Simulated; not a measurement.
# Ba2Mo: a trial structure relaxed, part 3 of 3

Aim: relax Ba2Mo from this start, anti-anatase type (I4_1/amd, No. 141), and see where it ends.

DFT PBE, scalar-relativistic, plane waves, PAW. The steps go on from the part before.

## (6) A further run, with the input changed


input.yaml

```yaml
crystal:
  lattice:
    - [-3.0115640994, 3.0115640994, 6.3445694307]
    - [3.0115640994, -3.0115640994, 6.3445694307]
    - [3.0115640994, 3.0115640994, -6.3445694307]
  atoms:
    - { symbol: Ba, position: [0.2647560491, 0.2647560491, 0.0] }
    - { symbol: Ba, position: [1.0147560491, 0.5147560491, 0.5] }
    - { symbol: Ba, position: [0.4852439509, -0.0147560491, 0.5] }
    - { symbol: Ba, position: [0.7352439509, 0.7352439509, 0.0] }
    - { symbol: Mo, position: [0.0, 0.0, 0.0] }
    - { symbol: Mo, position: [0.75, 0.25, 0.5] }
basis:
  ecutwfc: "520 ev"
kpoints:
  mp_grid: { grid: [10, 10, 10] }
hamiltonian:
  xc: pbe
scf:
  occupations: { method: gaussian, width: 0.1 }
  max_iter: 100
output:
  forces: true
  eigenvalues: true
  stress: true
```

Run with:

```console
$ dft run input.yaml --threads 1 --pin off --max-ram 2560MiB --backend cpu --events-out ev --progress --plain --runs-dir out
```

The log of the run:

```text
Error: YAML parse error: error: line 14 column 12: unknown unit factor `ev` — a unit is read by its exact case: `eV` is a unit here, `ev` is not
  --> <input>:14:12
   |
12 |     - { symbol: Mo, position: [0.75, 0.25, 0.5] }
13 | basis:
14 |   ecutwfc: "520 ev"
   |            ^ unknown unit factor `ev` — a unit is read by its exact case: `eV` is a unit here, `ev` is not
15 | kpoints:
16 |   mp_grid: { grid: [10, 10, 10] }
   |
```

Run time: 0.02 s. Hardware: 1 thread of Intel Xeon 6975P-C (Granite Rapids), shared host; peak memory 0.025 GiB.

## (7) Diagnosis

Nothing was computed: the input was turned down at the start. Its message: «line 14 column 12: unknown unit factor `ev` — a unit is read by its exact case: `eV` is a unit here, `ev` is not»

The suspect setting: basis.ecutwfc is 520 ev. A slip in the unit of the value.


## (8) What came out

The summary covers parts 1 to 3.

Formation energies count from the elements, computed with the same settings in runs not shown here.

Rows marked E are candidates relaxed earlier by the same steps.

| candidate | start | space group at the end | atoms | volume (Å³/atom) | energy above the lowest (meV/atom) | gap on the mesh (eV) | formation energy (eV/atom) |
| --- | --- | --- | --- | --- | --- | --- | --- |
| E1 | YCd2 type (P-3m1, No. 164) | P6/mmm | 3 | 30.52 | 0.0 | 0.00 | +1.226 |
| E2 | anti-ZnCl2 type (P4_2/nmc, No. 137) | P4_2/nmc | 6 | 34.95 | 30.6 | 0.00 | +1.257 |
| A | anti-anatase type (I4_1/amd, No. 141) | I4_1/amd | 6 | 38.36 | 77.9 | 0.00 | +1.304 |

The lowest is E1, in P6/mmm; E2 follows 31 meV/atom higher. Other structures, not tried here, may lie lower. The lowest formation energy here, +1.23 eV/atom, is positive, so the elements lie lower than the structures tried; another structure of the compound can lie lower.
